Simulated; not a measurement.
# HgTe: band gap under strain, part 2 of 2

Plane waves, PAW. The steps go on from the part before.

## (8) +3.0 % biaxial strain in the (111) plane, free along [111]: PBE

It is trigonal, R3m (No. 160); conventional cell a = 4.791 Å, c = 11.128 Å, 36.87 Å³ an atom. Near Hg stand 4 Te at 2.86–2.89 Å; near Te stand 4 Hg at 2.86–2.89 Å. The free direction took -2.34 %.

input.yaml reads:

```yaml
crystal:
  lattice:
    - [-0.1170001743, 3.2708324493, 3.2708324493]
    - [3.2708324493, -0.1170001743, 3.2708324493]
    - [3.2708324493, 3.2708324493, -0.1170001743]
  atoms:
    - { symbol: Hg, position: [-0.0033987065, -0.0033987065, -0.0033987065] }
    - { symbol: Te, position: [0.2533987065, 0.2533987065, 0.2533987065] }
kpoints:
  mp_grid: { grid: [6, 6, 6] }
  band_path:
    path:
      - [0.0, 0.0, 0.0]
      - [-0.5, -0.5, 0.0]
      - [-0.375, -0.375, 0.25]
      - [-0.375, 0.0, 0.375]
      - [0.0, 0.0, 0.5]
      - [-0.5, -0.25, 0.25]
      - [-0.036458, 0.0, 0.033854]
    npoints: 1
hamiltonian:
  xc: pbe
scf:
  occupations: { method: fermi_dirac, width: 0.02 }
  n_extra_bands: 4
output:
  forces: true
  stress: true
  eigenvalues: true
  write_density: true
  write_potential: true
  elf: true
  volumetric_format: npy
```

Launch:

```console
$ dft run input.yaml --threads 2 --pin off --max-ram 2211MiB --backend cpu --events-out ev --progress --plain --runs-dir out
```

What it wrote:

```text
Warning: RAYON_NUM_THREADS=2 ignored (pool sized by the plan → 2); use --threads N
scf.n_extra_bands = 4 over 18 filled bands (N_el = 36.0): the run solves 22 bands
Engine: dft, aarch64-unknown-linux-gnu
Pseudopotentials: kind: paw
Pseudopotential: Hg, paw, valence charge 20, recommended cutoff 420 eV (normal), Hg.paw
Pseudopotential: Te, paw, valence charge 16, recommended cutoff 420 eV (normal), Te.paw
Functional definition: PBE
  parameter kappa = 0.804
  parameter beta = 0.06672455060314922
  exchange = pbe_x(kappa = kappa, mu = beta*pi^2/3)
  correlation = pbe_c(beta = beta)
Crystal: 2 atoms, lattice volume = 73.739 Å³
Basis set: ecut = 420 eV, 1441 PW (Γ), exchange–correlation on 64×64×64 points (8 copies of the dense FFT grid, shifted against one another)
Bands: 22, of which v1, the nominal top of the filled ones, is band 18 counted from 1 (17 counted from 0)
Symmetry: 6 space group operations
Space group: R3m (ITA 160), of the structure as read, at distance tolerance 4.2e-5 Å
k-points: 32 of 216 (time reversal used)
Non-local potential: Hg, projectors of the file, l = 0: 3, l = 1: 2, l = 2: 2, l = 3: 1
Non-local potential: Te, projectors of the file, l = 0: 2, l = 1: 2, l = 2: 2, l = 3: 2
PAW form: soft (Blöchl's): semilocal exchange-correlation on the pseudo side does not see the compensation charge
PAW one-centre angular grid: Hg, 590 points (default); XC on 64 Gauss nodes
PAW one-centre angular grid: Te, 590 points (default); XC on 64 Gauss nodes
Initial density: superposition of atomic densities (neutral atoms: chi_scale 0, normalization atom), corrected by the library's trained network
Initial wavefunctions: pseudopotential atomic-orbital guess
Functional: x = pbe(κ = 0.804, μ = 0.2195149727645171), c = pbe(β = 0.06672455060314922)
SCF iter   1: F=—  HF=-20793.723676 eV  |F-HF|=—  |Δ(HF+E_count)|=         —  Δρ=1.05e-3  dr2=1.75e-3  ethr=1.77e-3  ⟨swp⟩=6.2  Hψ=3370  notcnv=0
preconditioner: auto → none  [insulator: Δε(μ)=0.194 eV  Ē_g=10.204 eV  σ=0.020 eV  W_gap=0.98  n_scr=14 (ndim 8)  ℏωp=18.3 eV  f_vac=0.207  D(μ)=0.01/eV (n_scr^D=0)  ε∞_Penn≈4.2]
SCF iter   2: F=—  HF=-20793.723837 eV  |F-HF|=—  |Δ(HF+E_count)|=   1.60e-4  Δρ=5.20e-4  dr2=2.20e-4  ethr=4.86e-6  ⟨swp⟩=3.4  Hψ=1774  notcnv=0
SCF iter   3: F=—  HF=-20793.723937 eV  |F-HF|=—  |Δ(HF+E_count)|=   1.00e-4  Δρ=2.05e-4  dr2=2.59e-5  ethr=6.10e-7  ⟨swp⟩=2.0  Hψ=1055  notcnv=0
SCF iter   4: F=—  HF=-20793.724015 eV  |F-HF|=—  |Δ(HF+E_count)|=   7.85e-5  Δρ=7.67e-5  dr2=3.74e-6  ethr=7.18e-8  ⟨swp⟩=2.0  Hψ=1083  notcnv=0
SCF iter   5: F=—  HF=-20793.724037 eV  |F-HF|=—  |Δ(HF+E_count)|=   2.22e-5  Δρ=1.34e-5  dr2=1.14e-7  ethr=1.04e-8  ⟨swp⟩=2.0  Hψ=1001  notcnv=0
SCF iter   6: F=-20793.724039 eV  HF=-20793.724039 eV  |F-HF|=2.01e-8  |Δ(HF+E_count)|=   1.11e-6  Δρ=2.76e-6  dr2=8.39e-9  ethr=2.78e-10  ⟨swp⟩=12.2  Hψ=5232  notcnv=0
SCF 1 converged in 6 iterations: F = -20793.724039 eV  dr2 = 8.39e-9
NSCF: frozen V_eff on 7 k-points
SCF converged after 6 iterations
Free energy (F): -20793.724039 eV
Harris-Foulkes:  -20793.724039 eV  (|F-HF|=2.01e-8)
Internal energy: -20793.724012 eV  (E = F + TS)
E sigma→0 (E₀):  -20793.724025 eV
Entropy (-TS):   -0.000027 eV (-0.013 meV/atom)
Fermi energy:    7.422369 eV
--- Per-component energies (eV) ---
  E_band       = -807.816932
  E_kinetic    = 782.725844
  E_local      = -4990.479915  (includes V_loc(G=0)·N_el)
  E_nonlocal   = -237.634083
  E_hartree    = 2411.918377
  E_xc         = -343.816340
  E_vxc        = -365.200933  (∫ρ·V_xc dr)
  E_paw        = -14606.769176  (= ΣΔE_a)
  E_vpaw       = -821.067594  (= ΣTr[D̂ρ^β])
  E_aug_tail   = 0.000735  (compensation charges beyond the density's cutoff)
  E_ewald      = -3809.669454
  E_smearing   = -0.000027  (= −TS)
  E_closure    = -0.000000  (closes the sum)
  Σ components = -20793.724039   (vs F -20793.724039, Δ=0.00e0)
--- Forces (eV/Å), atoms counted from 1 ---
  atom   1  Hg    -0.00492232    -0.00492232    -0.00492232
  atom   2  Te     0.00493309     0.00493309     0.00493309
  max |Σ_I F_I| component: 1.08e-5 eV/Å
--- Stress (GPa, compression-positive) ---
       -0.058392       0.643784       0.643784
        0.643784      -0.058392       0.643784
        0.643784       0.643784      -0.058392
  P = ⅓ Tr σ = -0.0584 GPa (-0.584 kbar)
--- Band table (eV; the first three rows and the last of 32) ---
  k-point 0: bands = ["-107.1737", "-55.6311", "-55.6311", "-55.6284", "-29.0960", "-29.0960", "-29.0861", "-29.0845", "-29.0845", "-4.0072", "0.5027", "0.5027", "0.5201", "0.9329", "0.9329", "6.4101", "7.3183", "7.3183", "7.5106", "11.6379", "11.6379", "12.1105"]
  k-point 1: bands = ["-107.1737", "-55.6311", "-55.6311", "-55.6284", "-29.0961", "-29.0960", "-29.0860", "-29.0845", "-29.0844", "-3.8998", "0.5335", "0.5381", "0.5685", "0.9290", "0.9336", "5.0395", "7.0855", "7.2495", "8.1160", "11.6895", "11.9976", "12.3462"]
  k-point 2: bands = ["-107.1737", "-55.6312", "-55.6311", "-55.6285", "-29.0962", "-29.0959", "-29.0860", "-29.0845", "-29.0843", "-3.6710", "0.5869", "0.5897", "0.8162", "0.9301", "0.9473", "3.3477", "6.6877", "6.8691", "8.2615", "12.4773", "12.5178", "13.0560"]
  k-point 31: bands = ["-107.1737", "-55.6311", "-55.6311", "-55.6285", "-29.0960", "-29.0960", "-29.0862", "-29.0842", "-29.0842", "-3.5005", "0.6036", "0.6036", "0.9588", "0.9588", "1.2328", "2.5701", "6.4364", "6.4364", "7.7230", "12.3095", "12.3095", "14.1431"]
```

Wall time 4 s (2 threads of Arm Neoverse V1, shared host); peak memory 0.38 GiB.

PBE gives an indirect gap of 0.07 eV, from (-0.04, 0.00, 0.03) to Γ; the least direct gap is 0.16 eV.

Band energies at the special points (eV, zero at the top of v, the last band that the electrons fill by count):

```csv
point,v−1,v,c,c+1
Γ,-0.12,-0.12,0.07,4.20
X,-2.10,-1.82,1.79,2.73
U,-2.46,-1.75,1.99,4.16
K,-2.58,-1.51,2.32,3.79
L,-0.93,-0.74,0.76,5.13
W,-2.32,-2.18,2.78,4.62
```

Axes a, b and c in the maps are those of this run's conventional cell (a, b, c = 4.791, 4.791, 11.128 Å).

Density in a lattice plane of the grid's cell (edges 4.79 and 11.13 Å, at 0.000 of the third edge), which holds Hg and Te.

Values in e/Å³, 12 rows by 6 columns:
```
 1.56  0.35  0.14  0.19  0.14  0.35
 0.04  0.03  0.05  0.08  0.05  0.03
 0.01  0.01  0.04  0.07  0.04  0.01
 0.01  0.03  0.13  0.26  0.13  0.03
 0.01  0.03  0.14  0.29  0.14  0.03
 0.01  0.01  0.05  0.09  0.05  0.01
 0.05  0.04  0.04  0.06  0.04  0.04
 0.88  0.36  0.13  0.15  0.13  0.36
16.87  1.16  0.14  0.07  0.14  1.16
 0.72  0.31  0.05  0.02  0.05  0.31
 1.06  0.29  0.04  0.02  0.04  0.29
17.31  2.38  0.13  0.10  0.13  2.38
```
Columns run along the first of these edges and rows up along the second, over one cell in 6 and 12 even steps from the bottom left corner. Atoms in the plane (fractional): Hg at (0.00, 1.00), Te at (0.00, 0.25).

ELF in the same plane.

Values, 12 rows by 6 columns:
```
0.43 0.27 0.43 0.62 0.43 0.27
0.14 0.08 0.23 0.38 0.23 0.08
0.00 0.02 0.10 0.15 0.10 0.02
0.01 0.06 0.25 0.28 0.25 0.06
0.01 0.08 0.43 0.55 0.43 0.08
0.00 0.02 0.23 0.40 0.23 0.02
0.33 0.14 0.10 0.17 0.10 0.14
0.50 0.62 0.25 0.27 0.25 0.62
0.11 0.45 0.43 0.16 0.43 0.45
0.54 0.61 0.23 0.02 0.23 0.61
0.32 0.26 0.10 0.04 0.10 0.26
0.78 0.45 0.25 0.46 0.25 0.45
```
Columns run along the first of these edges and rows up along the second, over one cell in 6 and 12 even steps from the bottom left corner. Atoms in the plane (fractional): Hg at (0.00, 1.00), Te at (0.00, 0.25).

Both are smooth fields of the valence electrons: close to the nuclei they are not physical.

Maxima of ELF outside the ion cores: 0.65 beside Te, off the lines to its neighbours, 1.4 Å from Te; 0.60 on the Te–Hg line, 1.2 Å from Te.

## (9) +3.0 % biaxial strain in the (111) plane, free along [111]: r2SCAN

input.yaml, as its differences from that of step 8:

```diff
@@ -21,3 +21,3 @@
 hamiltonian:
-  xc: pbe
+  xc: r2scan
 scf:
@@ -29,5 +29 @@
   eigenvalues: true
-  write_density: true
-  write_potential: true
-  elf: true
-  volumetric_format: npy
```

Launch:

```console
$ dft run input.yaml --threads 2 --pin off --max-ram 2211MiB --backend cpu --events-out ev --progress --plain --runs-dir out
```

What it wrote, shortened:

```text
Warning: RAYON_NUM_THREADS=2 ignored (pool sized by the plan → 2); use --threads N
scf.n_extra_bands = 4 over 18 filled bands (N_el = 36.0): the run solves 22 bands
[...]
[... 4 set-up lines as earlier in the session ...]
[...]
Crystal: 2 atoms, lattice volume = 73.739 Å³
Basis set: ecut = 500 eV, 1885 PW (Γ), exchange–correlation on 144×144×144 points (64 copies of the dense FFT grid, shifted against one another)
Bands: 22, of which v1, the nominal top of the filled ones, is band 18 counted from 1 (17 counted from 0)
[... 2 set-up lines as earlier in the session ...]
k-points: 32 of 216 (time reversal used)
[...]
SCF iter   1: F=—  HF=-20823.006584 eV  |F-HF|=—  |Δ(HF+E_count)|=         —  Δρ=5.86e-3  dr2=2.03e-2  dr2_τ=1.54e-2  ethr=1.77e-3  ⟨swp⟩=6.3  Hψ=3411  notcnv=0
[...]
SCF iter   6: F=-20823.006554 eV  HF=-20823.006554 eV  |F-HF|=1.55e-8  |Δ(HF+E_count)|=   2.61e-7  Δρ=6.98e-6  dr2=3.07e-8  dr2_τ=2.20e-9  ethr=2.78e-10  ⟨swp⟩=6.6  Hψ=3128  notcnv=0
[...]
NSCF: frozen V_eff on 7 k-points
SCF converged after 6 iterations
Free energy (F): -20823.006554 eV
[...]
E sigma→0 (E₀):  -20823.006544 eV
Entropy (-TS):   -0.000019 eV (-0.009 meV/atom)
Fermi energy:    7.181416 eV
[...]
--- Forces (eV/Å), atoms counted from 1 ---
  atom   1  Hg     0.00028813     0.00028813     0.00028813
  atom   2  Te    -0.00031965    -0.00031965    -0.00031965
[...]
--- Stress (GPa, compression-positive) ---
       -1.348956       0.659744       0.659744
        0.659744      -1.348956       0.659744
        0.659744       0.659744      -1.348956
  P = ⅓ Tr σ = -1.3490 GPa (-13.490 kbar)
--- Band table (eV; the first three rows and the last of 32) ---
[... band rows left out ...]
[...]
```

Run time: 8.2 s. Hardware: 2 threads of Arm Neoverse V1, shared host; peak memory 0.57 GiB.

r2SCAN gives an indirect gap of 0.08 eV, from (-0.04, 0.00, 0.03) to Γ; the least direct gap is 0.21 eV.

Stress along x, y, z: -1.35, -1.35, -1.35 GPa (compression positive); off the diagonal xy, xz, yz: 0.66, 0.66, 0.66 GPa.

## (10) +3.0 % biaxial strain in the (111) plane, free along [111]: HSE06

input.yaml, as its differences from that of step 9:

```diff
@@ -9,3 +9,3 @@
 kpoints:
-  mp_grid: { grid: [6, 6, 6] }
+  mp_grid: { grid: [4, 4, 4] }
   band_path:
@@ -21,3 +21,3 @@
 hamiltonian:
-  xc: r2scan
+  xc: hse06
 scf:
```

Launch:

```console
$ dft run input.yaml --threads 2 --pin off --max-ram 2211MiB --backend cpu --events-out ev --progress --plain --runs-dir out
```

What it wrote, shortened:

```text
Warning: output.stress: scf.convergence.dr2_threshold = 1e-7 eV (the SCF's general default) is looser than the 2e-10 eV advised for a printed stress (1e-10 eV for each atom of the cell: 2). What an SCF threshold leaves in a stress goes as its square root, and in the free energy as the [...]
Warning: output.stress: scf.exx.energy_threshold = 1e-6 eV is looser than the 2e-8 eV advised for a stress under a hybrid functional (1e-8 eV for each atom of the cell: 2). Every SCF of the exchange loop can meet its threshold on dr2 while the loop round them stops early: no threshold on [...]
Warning: RAYON_NUM_THREADS=2 ignored (pool sized by the plan → 2); use --threads N
scf.n_extra_bands = 4 over 18 filled bands (N_el = 36.0): the run solves 22 bands
[...]
[... 4 set-up lines as earlier in the session ...]
[...]
Crystal: 2 atoms, lattice volume = 73.739 Å³
Basis set: ecut = 420 eV, 1441 PW (Γ), exchange–correlation on 64×64×64 points (8 copies of the dense FFT grid, shifted against one another)
[...]
Frozen-core exchange: fock
[...]
SCF iter   5: F=-20801.472065 eV  HF=-20801.472065 eV  |F-HF|=1.46e-10  |Δ(HF+E_count)|=   4.78e-9  Δρ=7.30e-7  dr2=3.70e-10  ethr=1.70e-12 (applied; sched 1.02e-12)  ⟨swp⟩=4.2  Hψ=814  notcnv=0  defer=1
[...]
hybrid outer 2: dexx = +5.822e-7 eV, tail = 2.18e-8 eV, Δε = 1.37e-3 eV (about 3.47e-5 eV left of the loop's levels), ΔF = 2.43e-3 eV/Å (tail 8.43e-4)
NSCF: frozen V_eff on 7 k-points
hybrid SCF converged: 2 outer / 11 inner (+4 warm-up), last move |dexx| = 5.82e-7 eV, tail = 2.18e-8 eV
Stability not checked: this state was not tested for a lower state beside it, because the functional holds exact exchange (a hybrid, or Hartree-Fock), whose exchange loop this test does not read (fock_operator; see scf.lower_state_search)
Free energy (F): -20801.472065 eV
Frozen-core exchange: fock
[...]
E sigma→0 (E₀):  -20801.472060 eV
Entropy (-TS):   -0.000010 eV (-0.005 meV/atom)
Fermi energy:    7.034500 eV
[...]
--- Forces (eV/Å), atoms counted from 1 ---
  atom   1  Hg     0.01770724     0.01770724     0.01770724
  atom   2  Te    -0.01764709    -0.01764709    -0.01764709
[...]
--- Stress (GPa, compression-positive) ---
       -1.212749       0.563266       0.563266
        0.563266      -1.212749       0.563266
        0.563266       0.563266      -1.212749
  P = ⅓ Tr σ = -1.2127 GPa (-12.127 kbar)
--- Band table (eV; the first three rows and the last of 13) ---
[... band rows left out ...]
[...]
```

Wall time 49 s (2 threads of Arm Neoverse V1, shared host); peak memory 1 GiB.

Gap with HSE06: 0.13 eV, valence top at (-0.04, 0.00, 0.03), conduction bottom at Γ. Least direct gap: 0.29 eV.

## (11) Results

The summary covers parts 1 to 2. Changes of volume or cell count from the first structure of part 1.

Least gap in eV (negative: overlap), with the change from the unstrained cell in brackets:

```
                                                     state  volume change (%)           PBE        r2SCAN         HSE06
                                                 no strain               +0.0          0.00          0.00          0.00
                               -0.5 % strain along z alone               -0.5  0.00 (+0.00)  0.00 (+0.00)  0.00 (+0.00)
+3.0 % biaxial strain in the (111) plane, free along [111]               +3.6  0.07 (+0.07)  0.08 (+0.08)  0.13 (+0.13)
```

**Reading.** With HSE06, of the states in the table +3.0 % biaxial strain in the (111) plane, free along [111] shifts the gap most, by +0.127 eV. PBE and HSE06 differ by 0.00 eV on the unstrained gap, and by at most 0.05 eV on its change. Spin-orbit coupling is left out of the table, though the cell holds Hg (Z = 80); in an element this heavy it can shift bands and gaps by tenths of an eV.
